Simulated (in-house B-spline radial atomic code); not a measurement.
**Ce⁵⁰⁺: excited configurations**

Aim: the energies of several excited configurations of Ce⁵⁰⁺ above a reference configuration, each from its own self-consistent run.

The numbers are computed with in-house B-spline radial atomic code version 1 (Dirac-Hartree-Fock, average of configuration, Fermi nucleus, basis-set limit), except any that are marked as measured or tabulated.

### 1 What is computed

| Item | Value |
| --- | --- |
| element | cerium (Z = 58) |
| charge | +50 |
| electrons | 8 |
| configuration | [He] 2s2 2p4 |
| Hamiltonian | Dirac-Coulomb |
| nucleus | Fermi, rms radius 4.877 fm |

The outer shells:

[He] 2s2 2p4
```
[He] core
2s [↑↓]
2p [↑↓][↑ ][↑ ]
```

The boxes draw the filling by Hund's rule, which heavy ions in jj coupling don't follow; these runs average over all states of the configuration.

Settings, as recorded:

```ini
Z = 58
electrons = 8.0
configuration = [He] 2s2 2p4
hamiltonian = dirac
method = hf
spin_polarised = False
nucleus = fermi
rms_radius = 4.8771
mass_number = 140
atomic_mass = 139.905448433
speed_of_light = 137.035999084
```

The reference is known from an earlier run: -5811.632197 hartree in all. Up to eight levels, counted from the top:

```
orbital  occupation  energy (eV)  <r> (bohr)
  1s1/2           2     -44842.1     0.02451
  2s1/2           2     -10291.7      0.1015
  2p1/2     1.33333     -10033.4     0.08484
  2p3/2     2.66667     -9552.90     0.09050
```

### 2 [He] 2s2 2p3 5s1

The settings differ from step 1 so:

```diff
@@ -2,3 +2,3 @@
 electrons = 8.0
-configuration = [He] 2s2 2p4
+configuration = [He] 2s2 2p3 5s1
 hamiltonian = dirac
```

Results of the run (chosen fields of its result record, rounded):

```text
{
  "status": "converged",
  "iterations": 7,
  "energy [hartree]": {"total": -5510.11876977, "kinetic": 6036.17108078, "nuclear": -11818.7824268, "coulomb": 338.227085517, "exact_exchange": -65.7345092347},
  "breit [hartree]": {"gaunt": 4.791747, "retardation": -0.3309502, "frequency_dependence": -0.03924302},
  "qed [hartree]": {"self_energy": 5.477061, "uehling": -0.8218063, "wichmann_kroll": 0.02197928},
  "recoil [hartree]": 0.01851975,
  "total_with_corrections [hartree]": -5501.00146228,
  "orbitals [hartree, bohr; first row names the columns]": [
    ["name", "occ", "eps", "<r>"],
    ["1s1/2", 2.0, -1659.0603, 0.02449],
    ["2s1/2", 2.0, -384.82352, 0.10093],
    ["2p1/2", 1.0, -376.77055, 0.084216],
    ["2p3/2", 2.0, -358.86811, 0.089805],
    ["5s1/2", 1.0, -55.35168, 0.69044]
  ],
  "sum_r [bohr^k]": {"-1": 203.7787, "1": 1.205092, "2": 0.5883406},
  "energy_minus_base [hartree]": 301.513428,
  "energy_minus_base_with_corrections [hartree]": 301.101218
}
```

Run time: 0.27 s. Hardware: 1 thread, shared host.

energy_minus_base is the energy less that of the reference run.

### 3 [He] 2s2 2p3 6p1

The settings differ from step 2 so:

```diff
@@ -2,3 +2,3 @@
 electrons = 8.0
-configuration = [He] 2s2 2p3 5s1
+configuration = [He] 2s2 2p3 6p1
 hamiltonian = dirac
```

Main fields:

```text
{
  "status": "converged",
  "iterations": 7,
  "energy [hartree]": {"total": -5492.04621943, "kinetic": 6015.68168908, "nuclear": -11776.4540725, "coulomb": 334.36218371, "exact_exchange": -65.6360196853},
  "breit [hartree]": {"gaunt": 4.787621, "retardation": -0.3313859, "frequency_dependence": -0.03983818},
  "qed [hartree]": {"self_energy": 5.458882, "uehling": -0.8192241, "wichmann_kroll": 0.02191158},
  "recoil [hartree]": 0.01841391,
  "total_with_corrections [hartree]": -5482.94983877,
  "orbitals [hartree, bohr; first row names the columns]": [
    ["name", "occ", "eps", "<r>"],
    ["1s1/2", 2.0, -1659.6352, 0.02449],
    ["2s1/2", 2.0, -385.33082, 0.10093],
    ["2p1/2", 1.0, -377.30673, 0.084206],
    ["2p3/2", 2.0, -359.40102, 0.089794],
    ["6p1/2", 0.33333, -37.668186, 0.99517],
    ["6p3/2", 0.66667, -37.084653, 1.0112]
  ],
  "sum_r [bohr^k]": {"-1": 203.0488, "1": 1.520488, "2": 1.189303},
  "energy_minus_base [hartree]": 319.585978,
  "energy_minus_base_with_corrections [hartree]": 319.152842
}
```

It took 0.33 s on 1 thread, shared host.

Radial density 4πr²n(r) and radial functions P(r) = rR(r):

```
r (bohr)      4πr²n    2p3/2    6p3/2
 0.00202      8.713   0.0214   0.0045
 0.00300      15.92   0.0450   0.0094
 0.00444      27.39   0.0930   0.0194
 0.00657      43.48   0.1881   0.0392
 0.00974      61.36   0.3710   0.0769
  0.0144      72.70   0.6977   0.1432
  0.0214      68.00   1.2414   0.2490
  0.0317      50.79   2.0035   0.3811
  0.0469      43.97   2.8205   0.4684
  0.0695      52.94   3.2579   0.3484
   0.103      43.29   2.8069  -0.1169
   0.153      14.36   1.5623  -0.5931
   0.226      1.224   0.4658  -0.1413
   0.335     0.5646   0.0537   0.7404
   0.496     0.1755   0.0014  -0.3818
   0.735     0.1560  -0.0001  -0.4248
    1.09      1.754   0.0004   1.3209
    1.61     0.1426   0.0001   0.3883
    2.39  5.502e-05   0.0000   0.0078
    3.54  2.123e-11   0.0000   0.0000
```

On the record's full grid the radial density has clear maxima near r = 0.014, 0.070, 0.34, 0.60, 1.1 bohr.

X-ray form factor of the spherical density:

```
sinθ/λ (1/Å)  f (electrons)
           0          8.000
         0.1          7.915
         0.2          7.691
         0.3          7.402
         0.4          7.135
         0.6          6.845
         0.8          6.791
           1          6.695
         1.4          6.279
         1.8          5.896
         2.5          5.050
           4          3.371
           6          2.017
```

### 4 Run with [He] 2s2 2p3 4p1

The settings differ from step 3 so:

```diff
@@ -2,3 +2,3 @@
 electrons = 8.0
-configuration = [He] 2s2 2p3 6p1
+configuration = [He] 2s2 2p3 4p1
 hamiltonian = dirac
```

Main fields:

```text
{
  "status": "converged",
  "iterations": 7,
  "energy [hartree]": {"total": -5539.85954985, "kinetic": 6065.8084059, "nuclear": -11885.9623468, "coulomb": 346.114485521, "exact_exchange": -65.820094519},
  "breit [hartree]": {"gaunt": 4.828435, "retardation": -0.3395513, "frequency_dependence": -0.04084465},
  "qed [hartree]": {"self_energy": 5.4606, "uehling": -0.8191945, "wichmann_kroll": 0.02191143},
  "recoil [hartree]": 0.01849993,
  "total_with_corrections [hartree]": -5530.72969363,
  "orbitals [hartree, bohr; first row names the columns]": [
    ["name", "occ", "eps", "<r>"],
    ["1s1/2", 2.0, -1657.8085, 0.024491],
    ["2s1/2", 2.0, -383.76554, 0.10096],
    ["2p1/2", 1.0, -375.70071, 0.084223],
    ["2p3/2", 2.0, -357.81166, 0.089813],
    ["4p1/2", 0.33333, -86.436016, 0.42249],
    ["4p3/2", 0.66667, -84.421477, 0.43319]
  ],
  "sum_r [bohr^k]": {"-1": 204.9369, "1": 0.9443803, "2": 0.2635279},
  "energy_minus_base [hartree]": 271.772648,
  "energy_minus_base_with_corrections [hartree]": 271.372987
}
```

Run time: 0.28 s. Hardware: 1 thread, shared host.

### 5 Configuration [He] 2s1 2p4 4s1

The settings differ from step 4 so:

```diff
@@ -2,3 +2,3 @@
 electrons = 8.0
-configuration = [He] 2s2 2p3 4p1
+configuration = [He] 2s1 2p4 4s1
 hamiltonian = dirac
```

Main fields:

```text
{
  "status": "converged",
  "iterations": 12,
  "energy [hartree]": {"total": -5521.21633604, "kinetic": 6020.96346639, "nuclear": -11828.3556049, "coulomb": 348.083096084, "exact_exchange": -61.9072936196},
  "breit [hartree]": {"gaunt": 4.94874, "retardation": -0.3855017, "frequency_dependence": -0.05609784},
  "qed [hartree]": {"self_energy": 5.185124, "uehling": -0.7781229, "wichmann_kroll": 0.02083206},
  "recoil [hartree]": 0.01754462,
  "total_with_corrections [hartree]": -5512.26381787,
  "orbitals [hartree, bohr; first row names the columns]": [
    ["name", "occ", "eps", "<r>"],
    ["1s1/2", 2.0, -1656.4287, 0.024508],
    ["2s1/2", 1.0, -380.27062, 0.10228],
    ["2p1/2", 1.3333, -374.47035, 0.084347],
    ["2p3/2", 2.6667, -356.57475, 0.089967],
    ["4s1/2", 1.0, -91.752745, 0.43414]
  ],
  "sum_r [bohr^k]": {"-1": 203.9433, "1": 0.9378076, "2": 0.2650587},
  "energy_minus_base [hartree]": 290.415861,
  "energy_minus_base_with_corrections [hartree]": 289.838862
}
```

It took 0.45 s on 1 thread, shared host.

### 6 Configuration [He] 2s2 2p3 5g1

The settings differ from step 5 so:

```diff
@@ -2,3 +2,3 @@
 electrons = 8.0
-configuration = [He] 2s1 2p4 4s1
+configuration = [He] 2s2 2p3 5g1
 hamiltonian = dirac
```

Main fields:

```text
{
  "status": "converged",
  "iterations": 7,
  "energy [hartree]": {"total": -5506.89381783, "kinetic": 6029.62964962, "nuclear": -11809.9416024, "coulomb": 338.989024589, "exact_exchange": -65.5708896518},
  "breit [hartree]": {"gaunt": 4.771417, "retardation": -0.3280539, "frequency_dependence": -0.03944244},
  "qed [hartree]": {"self_energy": 5.458161, "uehling": -0.8192318, "wichmann_kroll": 0.02191152},
  "recoil [hartree]": 0.01850987,
  "total_with_corrections [hartree]": -5497.81054611,
  "orbitals [hartree, bohr; first row names the columns]": [
    ["name", "occ", "eps", "<r>"],
    ["1s1/2", 2.0, -1659.0324, 0.024489],
    ["2s1/2", 2.0, -384.62627, 0.10091],
    ["2p1/2", 1.0, -376.61868, 0.084197],
    ["2p3/2", 2.0, -358.70648, 0.089784],
    ["5g7/2", 0.44444, -52.166962, 0.53653],
    ["5g9/2", 0.55556, -52.094429, 0.5378]
  ],
  "sum_r [bohr^k]": {"-1": 203.6262, "1": 1.051806, "2": 0.3687806},
  "energy_minus_base [hartree]": 304.73838,
  "energy_minus_base_with_corrections [hartree]": 304.292134
}
```

Wall time 0.47 s (1 thread, shared host).

### 7 All configurations in order

| net move | configuration | energy above the reference (eV) | with Breit, QED, recoil (eV) | largest <r> (bohr) |
| --- | --- | --- | --- | --- |
| 2p → 4p | [He] 2s2 2p3 4p1 | 7395.31 | 7384.44 | 0.433 |
| 2s → 4s | [He] 2s1 2p4 4s1 | 7902.62 | 7886.92 | 0.434 |
| 2p → 5s | [He] 2s2 2p3 5s1 | 8204.60 | 8193.38 | 0.690 |
| 2p → 5g | [He] 2s2 2p3 5g1 | 8292.35 | 8280.21 | 0.538 |
| 2p → 6p | [He] 2s2 2p3 6p1 | 8696.38 | 8684.59 | 1.01 |

Quantum defects of the promoted electron, δ = n − ζ/√(−2ε) with ζ = 51 and ε its orbital energy in hartree:

| promotion | δ |
| --- | --- |
| 2p → 4p | 0.091 |
| 2s → 4s | 0.235 |
| 2p → 5s | 0.153 |
| 2p → 5g | 0.005 |
| 2p → 6p | 0.094 |

What this shows: At the bottom stands 2p → 4p (7395.31 eV), at the top 2p → 6p (8696.38 eV). Of those tabulated, the defect is largest for 4s (0.24) and least for 5g (0.01); at this charge much of the defect is relativistic. Two partly filled shells share a symmetry and can mix in the average, which may lower the energy, for: 2p → 4p; 2s → 4s; 2p → 6p. These are averages over configurations, without correlation, not spectroscopic levels.
